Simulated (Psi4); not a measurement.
# Sb2H4: CAM-B3LYP/def2-SVP (core potential)

Aim: the vertical singlet–triplet gap of Sb2H4 at CAM-B3LYP/def2-SVP (core potential), from 2 runs. 

The results are computed with Psi4 1.11.

**1. The system as given**

Sb2H4: 6 atoms, total charge 0, spin state singlet. Geometry: a GFN2-xTB relaxation, a rough one for these elements and not checked as a minimum.

Bond lengths: Sb1–Sb2 2.758 Å, Sb1–H3 1.697 Å, Sb1–H4 1.695 Å, Sb2–H5 1.697 Å, Sb2–H6 1.696 Å. Angles: Sb1–Sb2–H5 89.3°, Sb1–Sb2–H6 89.4°, Sb2–Sb1–H3 89.3°, Sb2–Sb1–H4 89.2°, H5–Sb2–H6 87.3°, H3–Sb1–H4 87.3°.

**2. Energy and gradient at CAM-B3LYP/def2-SVP (core potential)**

Contents of h4sb2.in:

```
memory 1600 MB

molecule molecule1 {
  0 1
  Sb     0.342520    -0.714290     1.130240
  Sb    -0.331940     0.717660    -1.128840
  H      1.807650    -1.148340     0.392500
  H     -0.331070    -2.100670     0.424960
  H      0.320110     2.112090    -0.415160
  H     -1.807270     1.133560    -0.403710
  symmetry c1
  no_reorient
  no_com
}

set globals {
  basis def2-SVP
  puream true
  e_convergence 1e-09
  d_convergence 1e-08
  scf_type pk
  dft_radial_points 99
  dft_spherical_points 590
}

energy_value, wavefunction = gradient('cam-b3lyp', return_wfn=True)
oeprop(wavefunction, 'MULLIKEN_CHARGES', 'MAYER_INDICES', 'DIPOLE')
```

Started as:

```console
$ psi4 -n 1 h4sb2.in h4sb2.out
```

h4sb2.out:

```text
[...]
    !!!  WARNING: ECP capability is in beta. Please check occupations closely.  !!!
[...]
  Running in c1 symmetry.
[...]
  Nuclear repulsion =  146.287533675235437
[...]
  Multiplicity = 1
[...]
  Nalpha       = 25
  Nbeta        = 25
[...]
    Number of basis functions: 72
[...]
   @RKS iter   1:  -482.72738588603204   -3.54606e+00   6.01550e-03 DIIS/ADIIS
[...]
   @RKS iter  10:  -482.85119101892280   -1.08571e-11   6.49173e-09 DIIS
[...]
    Orbital Energies [Eh]
    ---------------------
    Doubly Occupied:
       1A     -5.784773     2A     -5.784739     3A     -4.014808
       4A     -4.014763     5A     -4.014633     6A     -4.014396
       7A     -4.009779     8A     -4.009734     9A     -1.373405
      10A     -1.370456    11A     -1.369502    12A     -1.367880
      13A     -1.367252    14A     -1.365355    15A     -1.365130
      16A     -1.364019    17A     -1.362072    18A     -1.361576
      19A     -0.687862    20A     -0.608704    21A     -0.415125
      22A     -0.381056    23A     -0.361509    24A     -0.347008
      25A     -0.285584
[...]
  @RKS Final Energy:  -482.85119101892280
   => Energetics <=
    Nuclear Repulsion Energy =            146.2875336752354372
    One-Electron Energy =               -1134.2191855229400517
    Two-Electron Energy =                 534.1034947649521882
    DFT Exchange-Correlation Energy =     -29.0230339361703216
    Empirical Dispersion Energy =           0.0000000000000000
    VV10 Nonlocal Energy =                  0.0000000000000000
    Total Energy =                       -482.8511910189228047
[...]
  -Total Gradient:
     Atom            X                  Y                   Z
    ------   -----------------  -----------------  -----------------
       1       -0.002709577852     0.004949617559    -0.009936165517
       2        0.002206879080    -0.005351213929     0.009928282026
       3       -0.006474506687     0.000122127498    -0.000286205860
       4        0.004420632835     0.005350236058    -0.000237531796
       5       -0.004179166025    -0.004987303416     0.000421232863
       6        0.006735371961    -0.000083558778     0.000110293100
[...]
 Multipole Moments:
 ------------------------------------------------------------------------------------
     Multipole            Electronic (a.u.)      Nuclear  (a.u.)        Total (a.u.)
 ------------------------------------------------------------------------------------
 L = 1.  Multiply by 2.5417464519 to convert [e a0] to [Debye]
 Dipole X            :         -0.4399216            0.4398527           -0.0000689
 Dipole Y            :         -0.1410206            0.1401232           -0.0008974
 Dipole Z            :         -0.0573555            0.0581847            0.0008292
 Magnitude           :                                                    0.0012238
[...]
  Mulliken Charges: (a.u.)
   Center  Symbol    Alpha    Beta     Spin     Total
       1    SB    11.42320 11.42320  0.00000  0.15360
       2    SB    11.42324 11.42324  0.00000  0.15352
       3     H     0.53837  0.53837  0.00000 -0.07675
       4     H     0.53840  0.53840  0.00000 -0.07679
       5     H     0.53841  0.53841  0.00000 -0.07681
       6     H     0.53838  0.53838  0.00000 -0.07677
   Total alpha = 25.00000, Total beta = 25.00000, Total charge = -0.00000
  Mayer Bond Indices:
[...]
```

Run time: 14 s. Hardware: 1 thread of Intel Xeon 6975P-C (Granite Rapids), shared host; peak memory 0.88 GiB.

**3. The triplet: the energy at UCAM-B3LYP/def2-SVP (core potential)**

Contents of h4sb2.xyz:

```xyz
6
H4Sb2
Sb     0.342520    -0.714290     1.130240
Sb    -0.331940     0.717660    -1.128840
H      1.807650    -1.148340     0.392500
H     -0.331070    -2.100670     0.424960
H      0.320110     2.112090    -0.415160
H     -1.807270     1.133560    -0.403710
```

Contents of run.py:

```python
import psi4

psi4.set_memory(1600000000)
psi4.set_num_threads(1)
psi4.core.set_output_file('run.log', False)

with open('h4sb2.xyz') as f:
    atoms = ''.join(f.readlines()[2:])
geom = psi4.geometry('0 3\n' + atoms + 'symmetry c1')

psi4.set_options({
    'reference': 'uks',
    'puream': True,
    'e_convergence': 1e-09,
    'd_convergence': 1e-08,
    'scf_type': 'pk',
    'dft_radial_points': 99,
    'dft_spherical_points': 590,
    'maxiter': 200,
})

e = psi4.energy("cam-b3lyp/def2-SVP")
print(f'cam-b3lyp/def2-SVP energy: {e:.10f} Eh')
```

Started as:

```console
$ python run.py
```

run.log:

```text
[...]
    !!!  WARNING: ECP capability is in beta. Please check occupations closely.  !!!
[...]
  Running in c1 symmetry.
[...]
  Nuclear repulsion =  146.287533675235437
[...]
  Multiplicity = 3
[...]
  Nalpha       = 26
  Nbeta        = 24
[...]
    Number of basis functions: 72
[...]
   @UKS iter   1:  -482.55812981898777   -3.34886e+00   6.37043e-03 DIIS/ADIIS
[...]
   @UKS iter  15:  -482.71096943259403   -5.45697e-12   4.65174e-09 DIIS
[...]
   @S^2 Observed:                2.003638714E+00
[...]
    Orbital Energies [Eh]
    ---------------------
    Alpha Occupied:
       1A     -5.794375     2A     -5.794304     3A     -4.026606
       4A     -4.026336     5A     -4.023035     6A     -4.022965
       7A     -4.018659     8A     -4.018589     9A     -1.385912
      10A     -1.381469    11A     -1.379433    12A     -1.379173
      13A     -1.375843    14A     -1.375700    15A     -1.375493
      16A     -1.374992    17A     -1.372169    18A     -1.371794
      19A     -0.704907    20A     -0.629574    21A     -0.422590
      22A     -0.388113    23A     -0.380402    24A     -0.366373
      25A     -0.329098    26A     -0.148660
    Alpha Virtual:
[...]
  @UKS Final Energy:  -482.71096943259403
   => Energetics <=
    Nuclear Repulsion Energy =            146.2875336752354372
    One-Electron Energy =               -1133.6779191598320722
    Two-Electron Energy =                 533.7029268108942688
    DFT Exchange-Correlation Energy =     -29.0235107588916783
    Empirical Dispersion Energy =           0.0000000000000000
    VV10 Nonlocal Energy =                  0.0000000000000000
    Total Energy =                       -482.7109694325940836
[...]
 Multipole Moments:
 ------------------------------------------------------------------------------------
     Multipole            Electronic (a.u.)      Nuclear  (a.u.)        Total (a.u.)
 ------------------------------------------------------------------------------------
 L = 1.  Multiply by 2.5417464519 to convert [e a0] to [Debye]
 Dipole X            :          0.0484344           -0.0476854            0.0007490
 Dipole Y            :          0.0160431           -0.0151740            0.0008691
 Dipole Z            :          0.0054891           -0.0063250           -0.0008359
 Magnitude           :                                                    0.0014195
[...]
```

The script printed:

```text
cam-b3lyp/def2-SVP energy: -482.7109694326 Eh
```

It took 15 s on 1 thread of Intel Xeon 6975P-C (Granite Rapids), shared host; peak memory 0.88 GiB.

**4. Summary of results**

Level: CAM-B3LYP/def2-SVP (core potential).

```
                                        quantity          value
                           singlet: total energy  -482.85119 Eh
                          singlet: dipole moment         0.00 D
                            singlet: HOMO energy       -7.77 eV
                            singlet: LUMO energy        0.04 eV
                          singlet: HOMO–LUMO gap        7.81 eV
               singlet: largest force on an atom     0.591 eV/Å
                           triplet: total energy  -482.71097 Eh
                          triplet: dipole moment         0.00 D
     triplet: HOMO energy (highest over α and β)       -4.05 eV
      triplet: LUMO energy (lowest over α and β)       -3.82 eV
                                   triplet: ⟨S²⟩          2.004
vertical energy of the triplet above the singlet       3.816 eV
```

**Reading.** At this shape the triplet lies 3.82 eV (88 kcal/mol) above the singlet. The largest force (singlet) is 0.59 eV/Å: the shape isn't a stationary point for this species at this level. Mulliken charges (singlet) run from -0.08 on H5 to +0.15 on Sb1.
